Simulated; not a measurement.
# Li started in the widest void in diamond Si, 129 atoms, charge +1

How does the host give way around this defect, what does it cost to form, and which levels does it put into the gap? The levels of theory are PBEsol, HSE06 and r²SCAN.

Program: an electronic-structure code, PAW, plane waves. These are calculated values, not measurements.

1 further run of the same task is left out (for a known fault of the program). Runs told in other sessions of the task aren't counted.

### Step 1. Starting point

129 atoms (128 Si, 1 Li); a = 15.366 Å, b = 15.366 Å, c = 15.366 Å, α = 60.00°, β = 60.00°, γ = 60.00°. All atoms were shaken off their sites by about 0.02 Å along each axis; atoms next to an added one may be pushed further to make room. Defect site 1: (0.438, 0.438, 0.688).

The runs, in order: (2) PBEsol relaxation at the single k point (¼, ¼, ¼), on 1 × NVIDIA GB200 with 8 threads of Arm Neoverse-V2; (3) HSE06 single point at the single k point (¼, ¼, ¼), on 1 × NVIDIA GB200 with 8 threads of Arm Neoverse-V2; (4) r²SCAN single point at the single k point (¼, ¼, ¼), on 1 × NVIDIA GB200 with 8 threads of Arm Neoverse-V2.

### Step 2. PBEsol relaxation in the fixed cell

in.yaml reads:

```yaml
crystal:
  lattice:
    - [0.000000, 10.865579, 10.865579]
    - [10.865579, 0.000000, 10.865579]
    - [10.865579, 10.865579, 0.000000]
  atoms:
    - { symbol: Si, position: [0.998340, 0.000827, 0.000749] }
    - { symbol: Si, position: [0.498067, 0.999576, 0.002840] }
    - { symbol: Si, position: [0.001683, 0.499918, 0.999767] }
    - { symbol: Si, position: [0.002495, 0.995505, 0.501620] }
    - { symbol: Si, position: [0.250491, 0.251131, 0.250821] }
    - { symbol: Si, position: [0.501144, 0.500512, 0.998209] }
    - { symbol: Si, position: [0.499761, 0.999151, 0.497945] }
    - { symbol: Si, position: [0.749783, 0.249429, 0.249496] }
    - { symbol: Si, position: [0.998168, 0.501357, 0.499899] }
    - { symbol: Si, position: [0.250635, 0.749123, 0.248731] }
    - { symbol: Si, position: [0.250507, 0.252332, 0.749182] }
    - { symbol: Si, position: [0.501825, 0.499472, 0.495856] }
    - { symbol: Si, position: [0.749239, 0.749227, 0.250774] }
    - { symbol: Si, position: [0.747863, 0.249911, 0.751274] }
    - { symbol: Si, position: [0.246802, 0.754019, 0.751058] }
    - { symbol: Si, position: [0.750203, 0.746163, 0.750991] }
    - { symbol: Si, position: [0.059857, 0.062615, 0.063774] }
    - { symbol: Si, position: [0.563870, 0.061218, 0.063121] }
    - { symbol: Si, position: [0.062936, 0.566217, 0.058617] }
    - { symbol: Si, position: [0.060498, 0.061945, 0.562703] }
    - { symbol: Si, position: [0.310983, 0.313448, 0.310662] }
    - { symbol: Si, position: [0.559182, 0.565486, 0.062838] }
    - { symbol: Si, position: [0.560440, 0.064055, 0.561910] }
    - { symbol: Si, position: [0.812398, 0.311740, 0.312046] }
    - { symbol: Si, position: [0.060756, 0.565477, 0.560941] }
    - { symbol: Si, position: [0.311514, 0.814823, 0.311243] }
    - { symbol: Si, position: [0.315109, 0.312293, 0.810457] }
    - { symbol: Si, position: [0.561495, 0.564532, 0.562557] }
    - { symbol: Si, position: [0.811284, 0.812742, 0.311787] }
    - { symbol: Si, position: [0.810950, 0.311569, 0.813412] }
    - { symbol: Si, position: [0.313223, 0.810696, 0.813444] }
    - { symbol: Si, position: [0.811869, 0.810739, 0.813001] }
    - { symbol: Si, position: [0.998534, 0.004527, 0.250068] }
    - { symbol: Si, position: [0.251069, 0.250823, 0.999592] }
    - { symbol: Si, position: [0.500014, 0.999218, 0.250607] }
    - { symbol: Si, position: [0.749733, 0.247665, 0.001769] }
    - { symbol: Si, position: [0.999147, 0.500367, 0.249703] }
    - { symbol: Si, position: [0.249788, 0.750498, 0.999213] }
    - { symbol: Si, position: [0.999289, 0.001959, 0.747589] }
    - { symbol: Si, position: [0.248015, 0.251309, 0.499773] }
    - { symbol: Si, position: [0.496178, 0.499864, 0.252616] }
    - { symbol: Si, position: [0.750835, 0.749954, 0.999160] }
    - { symbol: Si, position: [0.497008, 0.002335, 0.750244] }
    - { symbol: Si, position: [0.747160, 0.252994, 0.501529] }
    - { symbol: Si, position: [0.001256, 0.498618, 0.751250] }
    - { symbol: Si, position: [0.251348, 0.749515, 0.501183] }
    - { symbol: Si, position: [0.499661, 0.498868, 0.750981] }
    - { symbol: Si, position: [0.751168, 0.749145, 0.501638] }
    - { symbol: Si, position: [0.059943, 0.063217, 0.313453] }
    - { symbol: Si, position: [0.313414, 0.312634, 0.065060] }
    - { symbol: Si, position: [0.561114, 0.063554, 0.314819] }
    - { symbol: Si, position: [0.812507, 0.310303, 0.065104] }
    - { symbol: Si, position: [0.060626, 0.563522, 0.312670] }
    - { symbol: Si, position: [0.312869, 0.815468, 0.062230] }
    - { symbol: Si, position: [0.065300, 0.060820, 0.812085] }
    - { symbol: Si, position: [0.313418, 0.313134, 0.560765] }
    - { symbol: Si, position: [0.559473, 0.561930, 0.313364] }
    - { symbol: Si, position: [0.816124, 0.813237, 0.061373] }
    - { symbol: Si, position: [0.561188, 0.062088, 0.813167] }
    - { symbol: Si, position: [0.811315, 0.313848, 0.564984] }
    - { symbol: Si, position: [0.062247, 0.561285, 0.812711] }
    - { symbol: Si, position: [0.313606, 0.812137, 0.561081] }
    - { symbol: Si, position: [0.563724, 0.561922, 0.812156] }
    - { symbol: Si, position: [0.811761, 0.815995, 0.563876] }
    - { symbol: Si, position: [0.002204, 0.250173, 0.999487] }
    - { symbol: Si, position: [0.249412, 0.999876, 0.247645] }
    - { symbol: Si, position: [0.498803, 0.250288, 0.999478] }
    - { symbol: Si, position: [0.750898, 0.998912, 0.249270] }
    - { symbol: Si, position: [0.000618, 0.750911, 0.997832] }
    - { symbol: Si, position: [0.998180, 0.250522, 0.498904] }
    - { symbol: Si, position: [0.252586, 0.497602, 0.249926] }
    - { symbol: Si, position: [0.500351, 0.748350, 0.999795] }
    - { symbol: Si, position: [0.252113, 0.000159, 0.748377] }
    - { symbol: Si, position: [0.499102, 0.250256, 0.500215] }
    - { symbol: Si, position: [0.749355, 0.501252, 0.249347] }
    - { symbol: Si, position: [0.750254, 0.997052, 0.750918] }
    - { symbol: Si, position: [0.997460, 0.750838, 0.499954] }
    - { symbol: Si, position: [0.250116, 0.502751, 0.747546] }
    - { symbol: Si, position: [0.500549, 0.750214, 0.500476] }
    - { symbol: Si, position: [0.749289, 0.501441, 0.749746] }
    - { symbol: Si, position: [0.064734, 0.313076, 0.060675] }
    - { symbol: Si, position: [0.314751, 0.062111, 0.312508] }
    - { symbol: Si, position: [0.562275, 0.313047, 0.064401] }
    - { symbol: Si, position: [0.814813, 0.058951, 0.313199] }
    - { symbol: Si, position: [0.062734, 0.810707, 0.064121] }
    - { symbol: Si, position: [0.064602, 0.315039, 0.561926] }
    - { symbol: Si, position: [0.311010, 0.559893, 0.314294] }
    - { symbol: Si, position: [0.564877, 0.810506, 0.063418] }
    - { symbol: Si, position: [0.313763, 0.065358, 0.810550] }
    - { symbol: Si, position: [0.563021, 0.311000, 0.563871] }
    - { symbol: Si, position: [0.812325, 0.559971, 0.315440] }
    - { symbol: Si, position: [0.812847, 0.062355, 0.810216] }
    - { symbol: Si, position: [0.060886, 0.813811, 0.561646] }
    - { symbol: Si, position: [0.312100, 0.563566, 0.808000] }
    - { symbol: Si, position: [0.560295, 0.814707, 0.560119] }
    - { symbol: Si, position: [0.812241, 0.563403, 0.811990] }
    - { symbol: Si, position: [0.251758, 0.998206, 0.998886] }
    - { symbol: Si, position: [0.751451, 0.000334, 0.000400] }
    - { symbol: Si, position: [0.002493, 0.248961, 0.248864] }
    - { symbol: Si, position: [0.247998, 0.500447, 0.001581] }
    - { symbol: Si, position: [0.248933, 0.000170, 0.502598] }
    - { symbol: Si, position: [0.499135, 0.251011, 0.250456] }
    - { symbol: Si, position: [0.747735, 0.499526, 0.000292] }
    - { symbol: Si, position: [0.752214, 0.000994, 0.499218] }
    - { symbol: Si, position: [0.998953, 0.751658, 0.250328] }
    - { symbol: Si, position: [0.000200, 0.250062, 0.751001] }
    - { symbol: Si, position: [0.251472, 0.499354, 0.498225] }
    - { symbol: Si, position: [0.500669, 0.750750, 0.249631] }
    - { symbol: Si, position: [0.500515, 0.250357, 0.749526] }
    - { symbol: Si, position: [0.747286, 0.501719, 0.499265] }
    - { symbol: Si, position: [0.997988, 0.751863, 0.751006] }
    - { symbol: Si, position: [0.500504, 0.748560, 0.751544] }
    - { symbol: Si, position: [0.315953, 0.060028, 0.062338] }
    - { symbol: Si, position: [0.814002, 0.062496, 0.062192] }
    - { symbol: Si, position: [0.062738, 0.312626, 0.311777] }
    - { symbol: Si, position: [0.315557, 0.562364, 0.059831] }
    - { symbol: Si, position: [0.311953, 0.065267, 0.559561] }
    - { symbol: Si, position: [0.560088, 0.312398, 0.315697] }
    - { symbol: Si, position: [0.811680, 0.561537, 0.064892] }
    - { symbol: Si, position: [0.813877, 0.063845, 0.561745] }
    - { symbol: Si, position: [0.063815, 0.813045, 0.311071] }
    - { symbol: Si, position: [0.062410, 0.312240, 0.813323] }
    - { symbol: Si, position: [0.313697, 0.562078, 0.562723] }
    - { symbol: Si, position: [0.564377, 0.812578, 0.311062] }
    - { symbol: Si, position: [0.563493, 0.310103, 0.811257] }
    - { symbol: Si, position: [0.813890, 0.562933, 0.561822] }
    - { symbol: Si, position: [0.065356, 0.812600, 0.810734] }
    - { symbol: Si, position: [0.561454, 0.813905, 0.812001] }
    - { symbol: Li, position: [0.436926, 0.434570, 0.688261] }
  symmetry: { detect: false }
kpoints:
  mp_grid: { grid: [1, 1, 1], shift: [0.25, 0.25, 0.25] }
hamiltonian:
  xc: pbesol
total_charge: 1
scf:
  occupations: { method: fermi_dirac, width: 0.01 }
relax:
  f_tol: 0.03
  max_steps: 80
  escape_saddle: false
  adjacent_minimum: "off"
output:
  forces: true
  eigenvalues: true
  populations: true
  charged_corrections: { epsilon: 11.7 }
```

Run with:

```console
$ dft run in.yaml --threads 8 --pin off --max-ram 118750MiB --runs-dir r --events-out ev --progress --plain --backend cuda --devices 0, --max-vram 170GiB
```

After this run come: HSE06 on the final geometry; r²SCAN on the same atoms.

**Question.** What will these runs give? Wanted: for each run, formation energy; host gap; top filled to lowest empty.

**Answer**, as computed:

```
             level         time  formation energy (eV)  host gap (eV)  top filled to lowest empty (eV)
PBEsol, relaxation  5.9 s (GPU)                  -0.31           0.57                             0.69
             HSE06   56 s (GPU)                  -0.58           1.31                             1.42
            r²SCAN  8.8 s (GPU)                  -0.32           0.89                             1.01
```

```
     quantity                             value
   relaxation  5 recorded steps, 1.17 eV gained
largest shift                     0.10 Å (Si47)
```

**In words.** Relaxation gains 1.17 eV, with shifts up to 0.10 Å (Si47). Part of this undoes the random shake of the start. The formation energy at E_F = VBM goes from -0.31 eV (PBEsol) to -0.58 eV (HSE06), as the host gap goes from 0.57 to 1.31 eV. The reservoirs are the elements' reference phases; where the defect changes the composition, the value depends on that choice. r²SCAN shows no level inside the gap that the count of atoms sharing it marks as tightly localised. The price of HSE06 is about 6.3 times the time of r²SCAN here. The host's edges were read at Γ, so band-like levels at this k point need not coincide with them. One k point and a cell of this size can leave errors of several tenths of an eV. The dielectric constant of 11.7 in the correction is an assumed value.
